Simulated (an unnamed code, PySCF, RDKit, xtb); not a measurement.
# C3H8ClPSi2: ranking a sample of isomers, part 2 of 2

Which of a sample of isomers of C3H8ClPSi2 is the most stable in the gas at 298.15 K, and what are its properties? The sample is small against all isomers, and the most stable one of this formula need not be in it.

xtb, the unnamed code and PySCF; isolated molecules. The steps go on from the part before.

### 11 c324b at CCSD(T)/def2-SVP

File input.yaml:

```yaml
crystal:
  periodic: [false, false, false]
  atoms:
    - symbol: C
      position_ang: [-1.086353, 2.016432, 4.415618]
    - symbol: C
      position_ang: [-1.614157, 1.746900, 3.358456]
    - symbol: C
      position_ang: [-2.174564, 1.364108, 2.078344]
    - symbol: Cl
      position_ang: [-1.919675, -0.453522, -0.544074]
    - symbol: P
      position_ang: [0.971434, 0.242559, 1.515528]
    - symbol: Si
      position_ang: [-1.244164, -0.138700, 1.398821]
    - symbol: Si
      position_ang: [0.966519, 2.164006, 0.314045]
    - symbol: H
      position_ang: [-0.628785, 2.265278, 5.355018]
    - symbol: H
      position_ang: [-3.244379, 1.107803, 2.161677]
    - symbol: H
      position_ang: [-2.098549, 2.185702, 1.345119]
    - symbol: H
      position_ang: [-1.586021, -1.358087, 2.179878]
    - symbol: H
      position_ang: [1.257910, -0.602166, 0.397998]
    - symbol: H
      position_ang: [2.358802, 2.402056, -0.167791]
    - symbol: H
      position_ang: [0.563259, 3.261796, 1.241270]
    - symbol: H
      position_ang: [0.033500, 2.138078, -0.852703]
basis:
  gaussian:
    orbitals: def2-SVP
correlation:
  method: ccsd_t
  frozen_orbitals: {C: 1, H: 0, Cl: 5, Si: 5, P: 5}
```

The run is started by

```console
dft run input.yaml --threads 4 --pin off --max-ram 7830MiB --events-out events.jsonl --progress --plain --runs-dir runs
```

Standard output, cut to the lines that bear on the results:

```text
Warning: RAYON_NUM_THREADS=4 ignored (pool sized by the plan → 4); use --threads N
Functional definition: HF
  name "HF"
[...]
1504 factors; integrals over basis functions are off by at most 1.2e-3 eV
[...]
mean field -40704.10344338 eV, -1495.8482113119 hartree, gradient 1.4e-6 eV, S^2 0.000000; 0 other end points of the search recorded, 0 dependent functions left out
23 core orbitals not correlated: weight in the atoms' cores, before any rotation towards them, 1.000 or more for the frozen orbitals, at most 0.000 for the correlated occupied ones
reference -40704.10344338 eV, -1495.8482113119 hartree; 20, 20 occupied and 111, 111 virtual orbitals, 1504 factors
second order -22.87592342 eV of doubles, -0.00000000 eV of singles
cycle   1  -24.23249673 eV  change    -1.4e0 eV  update   1.2e-1
[...]
cycle   9  -25.13326472 eV  change   -2.7e-6 eV  update   1.6e-5
perturbative correction -0.88210855 eV, -0.0324168915 hartree
Total energy: -40730.11881666 eV, -1496.8042586461 hartree
```

Wall time 7.8 s (4 threads of Intel Xeon 6975P-C (Granite Rapids), shared host); peak memory 1.2 GiB.

### 12 The ranking

Energies in kcal/mol from c218c; G adds the thermal terms to the CCSD(T)/def2-SVP + MP2/def2-TZVPP - MP2/def2-SVP energy. The columns left of the relaxed level are at the tight-binding geometries.

| label | SMILES | spin | GFN2-xTB | HF/STO-3G | r2SCAN-D4/def2-SVP | PBE0-D3(BJ)/def2-SVP | HF/def2-SVP | MP2/def2-SVP | CCSD(T)/def2-SVP + MP2/def2-TZVPP - MP2/def2-SVP | G | share at equilibrium | T1 |
| --- | --- | --- | --- | --- | --- | --- | --- | --- | --- | --- | --- | --- |
| c218c | CC#C[Si@@H](Cl)[P@@H][SiH3] | singlet | 0.0 | 0.0 | 0.0 | 0.0 | 0.0 | 0.0 | 0.0 | 0.0 | 100.0 % | 0.012 |
| c324b | C#CC[Si@@H](Cl)[P@H][SiH3] | singlet | 9.4 | 11.7 | 10.2 | 9.0 | 12.2 | 10.0 | 9.7 | 10.2 | < 0.1 % | 0.012 |
| c771b | C#CC[Si@]([SiH3])(P)Cl | singlet | 22.2 | 12.7 | 15.4 | 13.6 | 17.8 | 16.0 | 15.0 | 14.3 | < 0.1 % | 0.012 |

Lowest found: c218c, `CC#C[Si@@H](Cl)[P@@H][SiH3]`, a singlet. Bond lengths: C1–C2 1.449 Å, C2–C3 1.220 Å, C3–Si6 1.816 Å, Cl4–Si6 2.078 Å, P5–Si6 2.254 Å, P5–Si7 2.270 Å, C1–H8 1.101 Å, C1–H9 1.101 Å, C1–H10 1.101 Å, Si6–H11 1.487 Å, P5–H12 1.430 Å, Si7–H13 1.490 Å, Si7–H14 1.493 Å, Si7–H15 1.494 Å. Some angles: C1–C2–C3 179.7°, C2–C3–Si6 178.0°, C3–Si6–Cl4 109.3°, C3–Si6–P5 112.9°, Cl4–Si6–P5 105.9°, Si6–P5–Si7 95.6°, C2–C1–H8 111.0°, C2–C1–H9 110.8°, C2–C1–H10 110.9°, C3–Si6–H11 110.0°.

```xyz
15

C    -1.4424   -2.5126    0.3626
C    -0.7589   -1.4268   -0.3111
C    -0.1891   -0.5117   -0.8820
Cl   -0.6599    2.3690   -2.1412
P     2.2398    1.8059   -0.3398
Si    0.6928    0.8606   -1.6793
Si    0.7617    2.5581    1.2103
H    -1.5031   -2.3278    1.4464
H    -2.4679   -2.6266   -0.0216
H    -0.9136   -3.4659    0.2077
H     1.3025    0.4005   -2.9548
H     2.5178    0.5812    0.3451
H     0.3377    3.9298    0.8119
H    -0.4371    1.6828    1.3738
H     1.5010    2.6272    2.5067
```

### 13 Density, orbitals and dipole (PBE0/def2-SVPD)

File input.yaml:

```yaml
basis:
  gaussian:
    orbitals: def2-SVPD
crystal:
  periodic: [false, false, false]
  atoms:
    - {symbol: C, position_ang: [-1.442354, -2.512603, 0.362650]}
    - {symbol: C, position_ang: [-0.758878, -1.426816, -0.311088]}
    - {symbol: C, position_ang: [-0.189074, -0.511709, -0.882011]}
    - {symbol: Cl, position_ang: [-0.659910, 2.369020, -2.141217]}
    - {symbol: P, position_ang: [2.239779, 1.805880, -0.339820]}
    - {symbol: Si, position_ang: [0.692789, 0.860559, -1.679283]}
    - {symbol: Si, position_ang: [0.761669, 2.558143, 1.210293]}
    - {symbol: H, position_ang: [-1.503105, -2.327787, 1.446357]}
    - {symbol: H, position_ang: [-2.467898, -2.626580, -0.021644]}
    - {symbol: H, position_ang: [-0.913599, -3.465854, 0.207747]}
    - {symbol: H, position_ang: [1.302545, 0.400516, -2.954765]}
    - {symbol: H, position_ang: [2.517828, 0.581211, 0.345073]}
    - {symbol: H, position_ang: [0.337688, 3.929818, 0.811947]}
    - {symbol: H, position_ang: [-0.437093, 1.682834, 1.373766]}
    - {symbol: H, position_ang: [1.501034, 2.627170, 2.506742]}
magnetization:
  spin_polarized: false
hamiltonian:
  xc: {name: PBE0}
output: {forces: true, orbitals: {seedname: orbitals}}
```

The run is started by

```console
dft run input.yaml --threads 4 --pin off --max-ram 7830MiB --events-out events.jsonl --progress --plain --runs-dir runs
```

Standard output, cut to the lines that bear on the results:

```text
Warning: RAYON_NUM_THREADS=4 ignored (pool sized by the plan → 4); use --threads N
Functional definition: PBE0
  name "PBE0"
[...]
2164 factors; integrals over basis functions are off by at most 1.0e-3 eV
[...]
mean field -40776.66208226 eV, -1498.5146921088 hartree, gradient 4.0e-5 eV, S^2 0.000000; 0 other end points of the search recorded, 0 dependent functions left out
[...]
Atom 10 at     1.302545     0.400516    -2.954765 Å, force    -0.025340     0.017616    -0.014457 eV/Å
Atom 11 at     2.517828     0.581211     0.345073 Å, force     0.002962     0.001150     0.000818 eV/Å
Atom 12 at     0.337688     3.929818     0.811947 Å, force    -0.000637    -0.007547    -0.000044 eV/Å
Atom 13 at    -0.437093     1.682834     1.373766 Å, force     0.013863     0.013595     0.000602 eV/Å
Atom 14 at     1.501034     2.627170     2.506742 Å, force    -0.002599     0.001905    -0.004048 eV/Å
Dipole moment:    -0.115005    -0.603582     0.344277 e Å
```

It took 3.9 s on 4 threads of Intel Xeon 6975P-C (Granite Rapids), shared host; peak memory 0.85 GiB.

### 14 Electronic excitations (TD-PBE0/def2-SVPD)

An in-house driver calls PySCF's response routines at TD-PBE0/def2-SVPD; it has no typed input.

Standard output:

```text
coarse grid: 14720 points
cycle   1  E = -1498.2999592073  dE =  3.886e-01  |g| = 3.908e-01  |ddm| = 6.638e+00
cycle   2  E = -1498.2949920077  dE =  4.967e-03  |g| = 4.142e-01  |ddm| = 1.969e+00
cycle   3  E = -1498.3399792123  dE = -4.499e-02  |g| = 1.184e-01  |ddm| = 8.110e-01
cycle   4  E = -1498.3430042057  dE = -3.025e-03  |g| = 4.794e-02  |ddm| = 2.170e-01
cycle   5  E = -1498.3436089829  dE = -6.048e-04  |g| = 9.434e-03  |ddm| = 8.841e-02
cycle   6  E = -1498.3436378951  dE = -2.891e-05  |g| = 1.645e-03  |ddm| = 2.349e-02
cycle   7  E = -1498.3436388061  dE = -9.109e-07  |g| = 2.505e-04  |ddm| = 7.012e-03
final grid: 124128 points
cycle   8  E = -1498.5147729544  dE = -2.022e-05  |g| = 4.744e-03  |ddm| = 8.775e-02
cycle   9  E = -1498.5147716344  dE =  1.320e-06  |g| = 5.143e-03  |ddm| = 1.822e-02
cycle  10  E = -1498.5147791871  dE = -7.553e-06  |g| = 1.140e-03  |ddm| = 9.280e-03
cycle  11  E = -1498.5147795259  dE = -3.388e-07  |g| = 1.906e-04  |ddm| = 1.765e-03
cycle  12  E = -1498.5147795355  dE = -9.541e-09  |g| = 7.065e-05  |ddm| = 5.451e-04
cycle  13  E = -1498.5147795372  dE = -1.783e-09  |g| = 1.300e-05  |ddm| = 1.735e-04
cycle  14  E = -1498.5147795373  dE = -5.184e-11  |g| = 2.916e-06  |ddm| = 3.476e-05
converged SCF energy = -1498.5147795373

Static polarisability (au): isotropic 133.719, principal 116.589 128.515 156.052

Singlet excitations
state   eV       nm        f      main configurations
  1   5.2534    236.0   0.00833   H->L 0.83, H-1->L 0.09
  2   5.6853    218.1   0.00907   H-1->L 0.67, H->L 0.10, H-1->L+1 0.09
  3   5.7464    215.8   0.04061   H->L+1 0.62, H-2->L 0.14, H-2->L+1 0.10
  4   5.9680    207.7   0.00764   H-2->L 0.38, H-1->L+1 0.33, H-2->L+1 0.12
  5   6.2073    199.7   0.03530   H-2->L+1 0.39, H->L+1 0.18, H->L+2 0.18
  6   6.3308    195.8   0.03886   H->L+2 0.52, H-2->L 0.12, H-2->L+1 0.11
  7   6.3748    194.5   0.04372   H->L+3 0.75
  8   6.5827    188.3   0.04023   H-3->L 0.67, H->L+2 0.17

Triplet excitations (Tamm-Dancoff, eV): 4.5876 4.9158 4.9908
```

The roots found:

| excited state | energy (eV) | strength |
| --- | --- | --- |
| 1 | 5.253 | 0.0083 |
| 2 | 5.685 | 0.0091 |
| 3 | 5.746 | 0.0406 |
| 4 | 5.968 | 0.0076 |
| 5 | 6.207 | 0.0353 |
| 6 | 6.331 | 0.0389 |
| 7 | 6.375 | 0.0437 |
| 8 | 6.583 | 0.0402 |

### 15 NMR shieldings (GIAO PBE0/pcSseg-1)

An in-house driver calls PySCF's response routines at GIAO PBE0/pcSseg-1; it has no typed input.

Standard output:

```text
coarse grid: 14720 points
cycle   1  E = -1498.8547148634  dE =  4.387e-01  |g| = 4.240e-01  |ddm| = 3.897e+00
cycle   2  E = -1498.8518880360  dE =  2.827e-03  |g| = 4.431e-01  |ddm| = 1.056e+00
cycle   3  E = -1498.9006723699  dE = -4.878e-02  |g| = 9.945e-02  |ddm| = 5.442e-01
cycle   4  E = -1498.9023142133  dE = -1.642e-03  |g| = 5.718e-02  |ddm| = 1.101e-01
cycle   5  E = -1498.9031372946  dE = -8.231e-04  |g| = 8.275e-03  |ddm| = 5.147e-02
cycle   6  E = -1498.9031570064  dE = -1.971e-05  |g| = 2.302e-03  |ddm| = 1.428e-02
cycle   7  E = -1498.9031584645  dE = -1.458e-06  |g| = 2.591e-04  |ddm| = 3.149e-03
final grid: 124128 points
cycle   8  E = -1498.9434651240  dE = -2.480e-05  |g| = 5.376e-03  |ddm| = 3.680e-02
cycle   9  E = -1498.9434638585  dE =  1.266e-06  |g| = 5.402e-03  |ddm| = 1.243e-02
cycle  10  E = -1498.9434712729  dE = -7.414e-06  |g| = 1.369e-03  |ddm| = 6.799e-03
cycle  11  E = -1498.9434716955  dE = -4.226e-07  |g| = 4.918e-04  |ddm| = 1.318e-03
cycle  12  E = -1498.9434717554  dE = -5.989e-08  |g| = 6.133e-05  |ddm| = 5.341e-04
cycle  13  E = -1498.9434717566  dE = -1.152e-09  |g| = 1.798e-05  |ddm| = 1.270e-04
cycle  14  E = -1498.9434717567  dE = -8.004e-11  |g| = 3.033e-06  |ddm| = 2.448e-05
converged SCF energy = -1498.9434717567

GIAO shielding tensors (ppm)
atom      isotropic    diamagn.    paramagn.     s11        s22        s33       span
  0 C      178.541     251.333     -72.792    169.475    169.753    196.396     26.921
  1 C       66.761     273.485    -206.724    -25.089    -19.610    244.983    270.071
  2 C      100.513     258.779    -158.266      8.093     21.633    271.813    263.720
  3 Cl     939.854    1149.426    -209.572    865.445    951.935   1002.182    136.738
  4 P      597.087     969.502    -372.415    520.208    561.287    709.764    189.556
  5 Si     364.953     880.346    -515.393    332.334    360.580    401.946     69.612
  6 Si     425.828     879.848    -454.021    396.678    425.482    455.322     58.644
  7 H       29.251      30.318      -1.067     24.090     28.044     35.620     11.531
  8 H       29.182      26.583       2.599     24.198     27.355     35.993     11.796
  9 H       29.308      26.724       2.584     24.371     27.278     36.276     11.905
 10 H       25.641      27.632      -1.991     22.560     22.798     31.564      9.004
 11 H       30.062      32.165      -2.103     25.069     26.737     38.380     13.311
 12 H       27.090      28.834      -1.744     23.446     25.255     32.570      9.124
 13 H       26.756      30.330      -3.574     22.753     26.792     30.722      7.969
 14 H       27.104      28.550      -1.447     23.657     24.353     33.301      9.644
```

Isotropic shieldings, averaged over atoms that the bond graph makes equivalent (absolute, not shifts):

| atoms | shielding (ppm) |
| --- | --- |
| C1 | 178.5 |
| C2 | 66.8 |
| C3 | 100.5 |
| Cl4 | 939.9 |
| P5 | 597.1 |
| Si6 | 365.0 |
| Si7 | 425.8 |
| H8, H9, H10 | 29.25 |
| H11 | 25.64 |
| H12 | 30.06 |
| H13, H14, H15 | 26.98 |

### 16 The cation at the same geometry (PBE0/def2-SVPD)

File input.yaml:

```yaml
crystal:
  periodic: [false, false, false]
  atoms:
    - symbol: C
      position_ang: [-1.442354, -2.512603, 0.362650]
    - symbol: C
      position_ang: [-0.758878, -1.426816, -0.311088]
    - symbol: C
      position_ang: [-0.189074, -0.511709, -0.882011]
    - symbol: Cl
      position_ang: [-0.659910, 2.369020, -2.141217]
    - symbol: P
      position_ang: [2.239779, 1.805880, -0.339820]
    - symbol: Si
      position_ang: [0.692789, 0.860559, -1.679283]
    - symbol: Si
      position_ang: [0.761669, 2.558143, 1.210293]
    - symbol: H
      position_ang: [-1.503105, -2.327787, 1.446357]
    - symbol: H
      position_ang: [-2.467898, -2.626580, -0.021644]
    - symbol: H
      position_ang: [-0.913599, -3.465854, 0.207747]
    - symbol: H
      position_ang: [1.302545, 0.400516, -2.954765]
    - symbol: H
      position_ang: [2.517828, 0.581211, 0.345073]
    - symbol: H
      position_ang: [0.337688, 3.929818, 0.811947]
    - symbol: H
      position_ang: [-0.437093, 1.682834, 1.373766]
    - symbol: H
      position_ang: [1.501034, 2.627170, 2.506742]
basis:
  gaussian: {orbitals: def2-SVPD}
total_charge: 1
magnetization: {spin_polarized: true, initial_magnetization: 1}
hamiltonian: {xc: {name: PBE0}}
```

The run is started by

```console
dft run input.yaml --threads 4 --pin off --max-ram 7830MiB --events-out events.jsonl --progress --plain --runs-dir runs
```

Standard output, cut to the lines that bear on the results:

```text
Warning: RAYON_NUM_THREADS=4 ignored (pool sized by the plan → 4); use --threads N
Functional definition: PBE0
  name "PBE0"
[...]
2040 factors; their error is unknown
[...]
mean field -40767.62547851 eV, -1498.1826030463 hartree, gradient 2.7e-5 eV, S^2 0.760240; 6 other end points of the search recorded, 0 dependent functions left out
reference -40767.62552886 eV, -1498.1826048966 hartree; 43, 42 occupied and 180, 181 virtual orbitals, 2040 factors
Total energy: -40767.62552886 eV, -1498.1826048966 hartree
```

Wall time 12 s (4 threads of Intel Xeon 6975P-C (Granite Rapids), shared host); peak memory 1.2 GiB.

Difference from the parent: 9.04 eV.

### 17 The anion at the same geometry (PBE0/def2-SVPD)

File input.yaml:

```yaml
crystal:
  periodic: [false, false, false]
  atoms:
    - {symbol: C, position_ang: [-1.442354, -2.512603, 0.362650]}
    - {symbol: C, position_ang: [-0.758878, -1.426816, -0.311088]}
    - {symbol: C, position_ang: [-0.189074, -0.511709, -0.882011]}
    - {symbol: Cl, position_ang: [-0.659910, 2.369020, -2.141217]}
    - {symbol: P, position_ang: [2.239779, 1.805880, -0.339820]}
    - {symbol: Si, position_ang: [0.692789, 0.860559, -1.679283]}
    - {symbol: Si, position_ang: [0.761669, 2.558143, 1.210293]}
    - {symbol: H, position_ang: [-1.503105, -2.327787, 1.446357]}
    - {symbol: H, position_ang: [-2.467898, -2.626580, -0.021644]}
    - {symbol: H, position_ang: [-0.913599, -3.465854, 0.207747]}
    - {symbol: H, position_ang: [1.302545, 0.400516, -2.954765]}
    - {symbol: H, position_ang: [2.517828, 0.581211, 0.345073]}
    - {symbol: H, position_ang: [0.337688, 3.929818, 0.811947]}
    - {symbol: H, position_ang: [-0.437093, 1.682834, 1.373766]}
    - {symbol: H, position_ang: [1.501034, 2.627170, 2.506742]}
basis:
  gaussian: {orbitals: def2-SVPD}
total_charge: -1
magnetization: {spin_polarized: true, initial_magnetization: 1}
hamiltonian: {xc: {name: PBE0}}
scf: {lower_state_search: off}
```

The run is started by

```console
dft run input.yaml --threads 4 --pin off --max-ram 7830MiB --events-out events.jsonl --progress --plain --runs-dir runs
```

Standard output, cut to the lines that bear on the results:

```text
Warning: RAYON_NUM_THREADS=4 ignored (pool sized by the plan → 4); use --threads N
Functional definition: PBE0
  name "PBE0"
[...]
2040 factors; their error is unknown
[...]
mean field -40776.10821525 eV, -1498.4943378714 hartree, gradient 3.7e-6 eV, S^2 0.755296; 0 other end points of the search recorded, 0 dependent functions left out
reference -40776.10827030 eV, -1498.4943398945 hartree; 44, 43 occupied and 179, 180 virtual orbitals, 2040 factors
Total energy: -40776.10827030 eV, -1498.4943398945 hartree
Checks for a lower state left out: stability, starts, cluster_reference, orbital_swaps, neighbouring_geometries, increment
```

It took 4.8 s on 4 threads of Intel Xeon 6975P-C (Granite Rapids), shared host; peak memory 1 GiB.

Parent less the species with the added electron: -0.55 eV. The extra electron isn't bound at this geometry, so the number measures the basis, not the molecule.

### 18 The triplet at the same geometry (PBE0/def2-SVPD)

Changes to input.yaml since step 17:

```diff
@@ -1 +1,4 @@
+basis:
+  gaussian:
+    orbitals: def2-SVPD
 crystal:
@@ -18,7 +21,6 @@
     - {symbol: H, position_ang: [1.501034, 2.627170, 2.506742]}
-basis:
-  gaussian: {orbitals: def2-SVPD}
-total_charge: -1
-magnetization: {spin_polarized: true, initial_magnetization: 1}
-hamiltonian: {xc: {name: PBE0}}
-scf: {lower_state_search: off}
+hamiltonian:
+  xc: {name: PBE0}
+magnetization:
+  spin_polarized: true
+  initial_magnetization: 2
```

The run is started by

```console
dft run input.yaml --threads 4 --pin off --max-ram 7830MiB --events-out events.jsonl --progress --plain --runs-dir runs
```

Standard output, cut to the lines that bear on the results:

```text
Warning: RAYON_NUM_THREADS=4 ignored (pool sized by the plan → 4); use --threads N
Functional definition: PBE0
  name "PBE0"
[...]
2040 factors; their error is unknown
[...]
mean field -40771.91503133 eV, -1498.3402412049 hartree, gradient 9.4e-6 eV, S^2 2.007166; 4 other end points of the search recorded, 0 dependent functions left out
reference -40771.91508062 eV, -1498.3402430163 hartree; 44, 42 occupied and 179, 181 virtual orbitals, 2040 factors
Total energy: -40771.91508062 eV, -1498.3402430163 hartree
```

Wall time 19 s (4 threads of Intel Xeon 6975P-C (Granite Rapids), shared host); peak memory 1.8 GiB.

It lies 4.75 eV above the singlet.

### 19 Results

This closing draws on all 2 parts.

| quantity | value |
| --- | --- |
| lowest structure found | CC#C[Si@@H](Cl)[P@@H][SiH3], singlet |
| next finalist | C#CC[Si@@H](Cl)[P@H][SiH3], singlet, 10.2 kcal/mol higher in G |
| share at equilibrium, among the finalists | 100.0 % |
| funnel | 23 starts, 23 minima at GFN2-xTB, 8 screening runs, 3 relaxed, 3 ranked |
| dipole moment (PBE0/def2-SVPD) | 3.38 D |
| HOMO energy (PBE0/def2-SVPD) | -7.39 eV |
| LUMO energy (PBE0/def2-SVPD) | -0.84 eV |
| HOMO–LUMO gap (PBE0/def2-SVPD) | 6.54 eV |
| lowest excitation (TD-PBE0/def2-SVPD) | 5.25 eV (f = 0.008) |
| strongest of the states computed, same level | 6.37 eV (f = 0.044) |
| lowest triplet excitation, same level, Tamm-Dancoff | 4.59 eV |
| vertical ionisation energy | 9.04 eV |
| vertical electron affinity | -0.55 eV (unbound: the value depends on the basis) |
| vertical triplet less singlet | +4.75 eV |

**Reading.** The search ends on `CC#C[Si@@H](Cl)[P@@H][SiH3]`. The margin of 10.2 kcal/mol over the next finalist is beyond the usual error of the last level; it says nothing of structures that weren't ranked. GFN2-xTB, HF/STO-3G, r2SCAN-D4/def2-SVP, PBE0-D3(BJ)/def2-SVP, HF/def2-SVP and MP2/def2-SVP already put its bonding pattern lowest among the structures in one piece. 5 minima inside the window were never screened. Lowest found is not proven lowest: the search is finite, and each finalist counts with one conformer. Only 6 drawn patterns were tried, so whole families of isomers are missing, and the result ranks this sample alone.
